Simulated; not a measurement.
A first try at a ranking of structure types by relaxed energy of Sc on several prototypes, using the Python package of the program (0.2.0).

Notebook, run cell by cell (the value of a cell's last expression is shown):

In [1]:
```python
import dft as az
import numpy as np
import spglib

params = {
    "xc": "pbesol",
    "kspacing": 0.14,
    "occupations": "gaussian",
    "sigma": 0.1,
}
```

In [2]:
```python
def fcc(A, a):
    return (
        az.Lattice.fcc(a)
        .space_group(225)
        .atom(A, [0, 0, 0])
        .primitive()
    )


def sc(a_site, a):
    return (
        az.Lattice.cubic(a)
        .space_group(221)
        .atom(a_site, [0, 0, 0])
    )
```

In [3]:
```python
def bcc(a_site, a):
    return (
        az.Lattice.bcc(a)
        .space_group(229)
        .atom(a_site, [0, 0, 0])
        .primitive()
    )
```

In [4]:
```python
def hcp(A, a):
    return (
        az.Lattice.from_parameters(a, a, 1.633 * a, alpha=90, beta=90, gamma=120)
        .space_group(194)
        .atom(A, [1 / 3, 2 / 3, 0.25])
    )
```

In [5]:
```python
def ground_state(name, crystal):
    calc = (
        crystal.calculation()
        .basis(38 * az.Ry)
        .functional(params["xc"])
        .kpoints(spacing=params["kspacing"])  # sampling of the Brillouin zone
        .occupations(params["occupations"], width=params["sigma"])
        .scf(nbands=100)
        .stress()  # positive in compression
        .band_table()
    )
    calc = calc.relax(force_tolerance=0.03, max_steps=30, cell=True)
    return calc.run(threads=1, backend="cpu")
```

In [6]:
```python
def relaxed_twice(name, crystal):
    # the second pass draws mesh and plane waves anew for the relaxed cell
    first = ground_state(name, crystal)
    again = az.Crystal(lattice=az.Lattice.of(first.lattice.cell_ang))
    for site in first.report["lattice"]["sites"]:
        again = again.atom(site["symbol"], site["position_frac"])
    return ground_state(name, again)


def pressure_gpa(outcome):
    return float(np.trace(outcome.report["stress_gpa"]) / 3)
```

In [7]:
```python
def volume_per_atom(outcome):
    return abs(np.linalg.det(outcome.lattice.cell_ang)) / len(outcome.lattice.sites)
```

In [8]:
```python
def space_group(outcome):
    sites = outcome.report["lattice"]["sites"]
    kinds = sorted({site["symbol"] for site in sites})
    cell = (outcome.lattice.cell_ang, [site["position_frac"] for site in sites], [kinds.index(site["symbol"]) for site in sites])
    return spglib.get_spacegroup(cell, symprec=0.01)
```

In [9]:
```python
# a is a first guess in angstrom
phases = {}
phases["fcc"] = fcc("Sc", 4.64)
phases["sc"] = sc("Sc", 3.02)
phases["bcc"] = bcc("Sc", 3.68)
phases["hcp"] = hcp("Sc", 3.28)
```

In [10]:
```python
done = {}
for name, crystal in phases.items():
    try:
        done[name] = relaxed_twice(name, crystal)
    except az.NonConvergedError as error:
        print(name, "did not converge:", str(error)[:120])
```
```text
Traceback (most recent call last):
  File "<cell 10>", line 4, in <module>
    done[name] = relaxed_twice(name, crystal)
                 ~~~~~~~~~~~~~^^^^^^^^^^^^^^^
  File "<cell 6>", line 3, in relaxed_twice
    first = ground_state(name, crystal)
  File "<cell 5>", line 8, in ground_state
    .scf(nbands=100)
     ~~~^^^^^^^^^^^^
TypeError: ScfStep.scf() got an unexpected keyword argument 'nbands'
```

Find the fault and give the corrected session.

The fault: the step has no keyword nbands; its name for that setting is extra_bands, and without it the default holds. Mended:

```diff
--- before
+++ after
@@
         .occupations(params["occupations"], width=params["sigma"])
-        .scf(nbands=100)
         .stress()  # positive in compression
```

Run as a notebook:

(earlier cells as before)

In [5]:
```python
def ground_state(name, crystal):
    calc = (
        crystal.calculation()
        .basis(38 * az.Ry)
        .functional(params["xc"])
        .kpoints(spacing=params["kspacing"])  # sampling of the Brillouin zone
        .occupations(params["occupations"], width=params["sigma"])
        .stress()  # positive in compression
        .band_table()
    )
    calc = calc.relax(force_tolerance=0.03, max_steps=30, cell=True)
    return calc.run(threads=1, backend="cpu")
```

In [6]:
```python
def relaxed_twice(name, crystal):
    # the second pass draws mesh and plane waves anew for the relaxed cell
    first = ground_state(name, crystal)
    again = az.Crystal(lattice=az.Lattice.of(first.lattice.cell_ang))
    for site in first.report["lattice"]["sites"]:
        again = again.atom(site["symbol"], site["position_frac"])
    return ground_state(name, again)


def pressure_gpa(outcome):
    return float(np.trace(outcome.report["stress_gpa"]) / 3)
```

In [7]:
```python
def volume_per_atom(outcome):
    return abs(np.linalg.det(outcome.lattice.cell_ang)) / len(outcome.lattice.sites)
```

In [8]:
```python
def space_group(outcome):
    sites = outcome.report["lattice"]["sites"]
    kinds = sorted({site["symbol"] for site in sites})
    cell = (outcome.lattice.cell_ang, [site["position_frac"] for site in sites], [kinds.index(site["symbol"]) for site in sites])
    return spglib.get_spacegroup(cell, symprec=0.01)
```

In [9]:
```python
# a is a first guess in angstrom
phases = {}
phases["fcc"] = fcc("Sc", 4.64)
phases["sc"] = sc("Sc", 3.02)
phases["bcc"] = bcc("Sc", 3.68)
phases["hcp"] = hcp("Sc", 3.28)
```

In [10]:
```python
done = {}
for name, crystal in phases.items():
    try:
        done[name] = relaxed_twice(name, crystal)
    except az.NonConvergedError as error:
        print(name, "did not converge:", str(error)[:120])
```

In [11]:
```python
energy = {name: o.report["energy_sigma0_ev"] / len(o.lattice.sites) for name, o in done.items()}
lowest = min(energy.values())
rows = [(name, len(o.lattice.sites), 1000 * (energy[name] - lowest), pressure_gpa(o), volume_per_atom(o), space_group(o)) for name, o in done.items()]
rows.sort(key=lambda row: row[2])
print("     phase       atoms  dE (meV/atom)     P (GPa)  V (A^3/atom)  space group")
for row in rows:
    print(f"{str(row[0]):>10}  {row[1]:10d}  {row[2]:13.1f}  {row[3]:10.2f}  {row[4]:12.3f}  {str(row[5]):>11}")
print("lowest in energy:", rows[0][0])
```
```text
     phase       atoms  dE (meV/atom)     P (GPa)  V (A^3/atom)  space group
       hcp           2            0.0       -0.00        23.640  P6_3/mmc (194)
       fcc           1           46.8       -0.02        23.589  Fm-3m (225)
       bcc           1          111.8       -0.01        23.864  Im-3m (229)
        sc           1          771.0        0.00        24.705  Pm-3m (221)
lowest in energy: hcp
```

Pressure is positive in compression. The cells are built on prototypes, so most aren't the phase found in nature. Rows bear the name of their start, and a relaxation keeps or raises the symmetry. Differences under about 40 meV an atom lie within the error of mesh and functional. It ran for 2.1 min on 1 thread of Arm Neoverse V1 (shared host), peak memory 0.56 GiB.
